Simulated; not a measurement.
**CHClGaNO (SMILES O=C=[N][GaH][Cl]): B3LYP/6-31G(d) (spherical functions)**

What is the vertical ionisation energy of CHClGaNO at B3LYP/6-31G* (spherical functions)? 

Program for the calculation: unnamed code.

153 further runs of the same task are left out: 153 set aside as unsound or not needed. Runs told in other sessions of the task aren't counted.

## (1) Starting point

CHClGaNO has 6 atoms, charge 0, and is taken as a singlet. As SMILES, `O=C=[N][GaH][Cl]`. Geometry: relaxed at PBE0-D4/def2-TZVP. This is one conformer, not always the lowest.

Bond lengths: O1–C2 1.163 Å, C2–N3 1.203 Å, N3–Ga4 1.824 Å, Ga4–Cl5 2.132 Å, Ga4–H6 1.540 Å. Angles: O1–C2–N3 176.4°, C2–N3–Ga4 142.4°, N3–Ga4–Cl5 115.2°, N3–Ga4–H6 121.8°, Cl5–Ga4–H6 123.0°.

## (2) A single-point energy at B3LYP/6-31G(d) (spherical functions)

File in.yaml:

```yaml
basis:
  gaussian: {orbitals: 6-31G_st_-spherical.json}
crystal:
  periodic: [false, false, false]
  atoms:
    - {symbol: O, position_ang: [-0.700200, -2.626600, -0.696700]}
    - {symbol: C, position_ang: [-0.691800, -1.486000, -0.467600]}
    - {symbol: "N", position_ang: [-0.756800, -0.304700, -0.247900]}
    - {symbol: Ga, position_ang: [0.248500, 1.124400, 0.275700]}
    - {symbol: Cl, position_ang: [2.297400, 0.694600, 0.677800]}
    - {symbol: H, position_ang: [-0.354900, 2.534400, 0.412700]}
accuracy: high
output: {orbitals: {seedname: orbitals}}
hamiltonian: {xc: {name: B3LYP}}
```

The basis set 6-31G* is read from a file made from the Basis Set Exchange's data (not shown).

Run with:

```
$ dft run in.yaml --threads 1 --pin off --max-ram 3480MiB --events-out events.jsonl --progress --plain --runs-dir runs
```

The program printed:

```text
Warning: RAYON_NUM_THREADS=1 ignored (pool sized by the plan → 1); use --threads N
Functional definition: B3LYP
  name "B3LYP"
  parameter a0 = 0.2
  parameter ax = 0.72
  parameter ac = 0.81
  exchange = (1 - a0 - ax)*slater_x + ax*b88_x + a0*exact_x
  correlation = (1 - ac)*vwn_rpa_c + ac*lyp_c
1936 factors; integrals over basis functions are off by at most 5.4e-9 eV
mean field evaluation 1: about -69479.8207 eV, gradient 6.0e1 eV
mean field evaluation 2: about -69467.6234 eV, gradient 9.5e1 eV
mean field evaluation 4: about -69486.2106 eV, gradient 3.6e0 eV
mean field evaluation 8: about -69486.3855 eV, gradient 8.7e-1 eV
mean field evaluation 16: about -69486.3870 eV, gradient 1.7e-4 eV
mean field -69486.38703381 eV, -2553.5776239277 hartree, gradient 2.4e-8 eV, S^2 0.000000; 0 other end points of the search recorded, 0 dependent functions left out
reference -69486.38707263 eV, -2553.5776253542 hartree; 35, 35 occupied and 59, 59 virtual orbitals, 1936 factors
Total energy: -69486.38707263 eV, -2553.5776253542 hartree
```

Wall time 8.4 s (1 thread of Arm Neoverse V2, shared host); peak memory 0.35 GiB.

## (3) The doublet cation at the same level

File molecule.yaml:

```yaml
crystal:
  periodic: [false, false, false]
  atoms:
    - symbol: O
      position_ang: [-0.700200, -2.626600, -0.696700]
    - symbol: C
      position_ang: [-0.691800, -1.486000, -0.467600]
    - symbol: "N"
      position_ang: [-0.756800, -0.304700, -0.247900]
    - symbol: Ga
      position_ang: [0.248500, 1.124400, 0.275700]
    - symbol: Cl
      position_ang: [2.297400, 0.694600, 0.677800]
    - symbol: H
      position_ang: [-0.354900, 2.534400, 0.412700]
basis:
  gaussian:
    orbitals: 6-31G_st_-spherical.json
total_charge: 1
magnetization:
  spin_polarized: true
  initial_magnetization: 1
hamiltonian:
  xc: {name: B3LYP}
accuracy: high
output:
  orbitals: {seedname: orbitals}
```

The basis set 6-31G* is read from a file made from the Basis Set Exchange's data (not shown).

Run with:

```
$ dft run molecule.yaml --threads 1 --pin off --max-ram 3480MiB --events-out events.jsonl --progress --plain --runs-dir runs
```

The program printed (excerpt; [...] marks lines left out):

```text
Warning: RAYON_NUM_THREADS=1 ignored (pool sized by the plan → 1); use --threads N
[... 7 set-up lines as earlier in the session ...]
1935 factors; integrals over basis functions are off by at most 5.4e-9 eV
mean field evaluation 1: about -69461.7185 eV, gradient 5.5e1 eV
mean field evaluation 2: about -69356.9503 eV, gradient 1.2e2 eV
mean field evaluation 4: about -69471.3164 eV, gradient 2.6e1 eV
mean field evaluation 8: about -69474.8999 eV, gradient 6.4e0 eV
mean field evaluation 16: about -69475.4979 eV, gradient 4.0e-2 eV
mean field evaluation 32: about -69475.5421 eV, gradient 4.3e-1 eV
mean field evaluation 64: about -69475.4710 eV, gradient 4.2e0 eV
mean field -69475.60427890 eV, -2553.1813649937 hartree, gradient 2.0e-8 eV, S^2 0.762940; 8 other end points of the search recorded, 0 dependent functions left out
reference -69475.60431809 eV, -2553.1813664339 hartree; 35, 34 occupied and 59, 60 virtual orbitals, 1935 factors
Total energy: -69475.60431809 eV, -2553.1813664339 hartree
```

It took 45 s on 1 thread of Arm Neoverse V2, shared host; peak memory 0.53 GiB.

## (4) Summary of results

Level: B3LYP/6-31G* (spherical functions).

```
                                          quantity           value
                    singlet CHClGaNO: total energy  -2553.57763 Eh
                     singlet CHClGaNO: HOMO energy        -8.40 eV
                     singlet CHClGaNO: LUMO energy        -2.05 eV
                   singlet CHClGaNO: HOMO–LUMO gap         6.35 eV
                      doublet cation: total energy  -2553.18137 Eh
doublet cation: HOMO energy (highest over α and β)       -14.45 eV
 doublet cation: LUMO energy (lowest over α and β)       -13.13 eV
                              doublet cation: ⟨S²⟩           0.763
vertical ionisation energy (to the doublet cation)       10.783 eV
```

In words: Removing an electron at fixed nuclei costs 10.78 eV (249 kcal/mol). −ε(HOMO) before ionisation, 8.40 eV, is 2.38 eV below this ionisation energy.
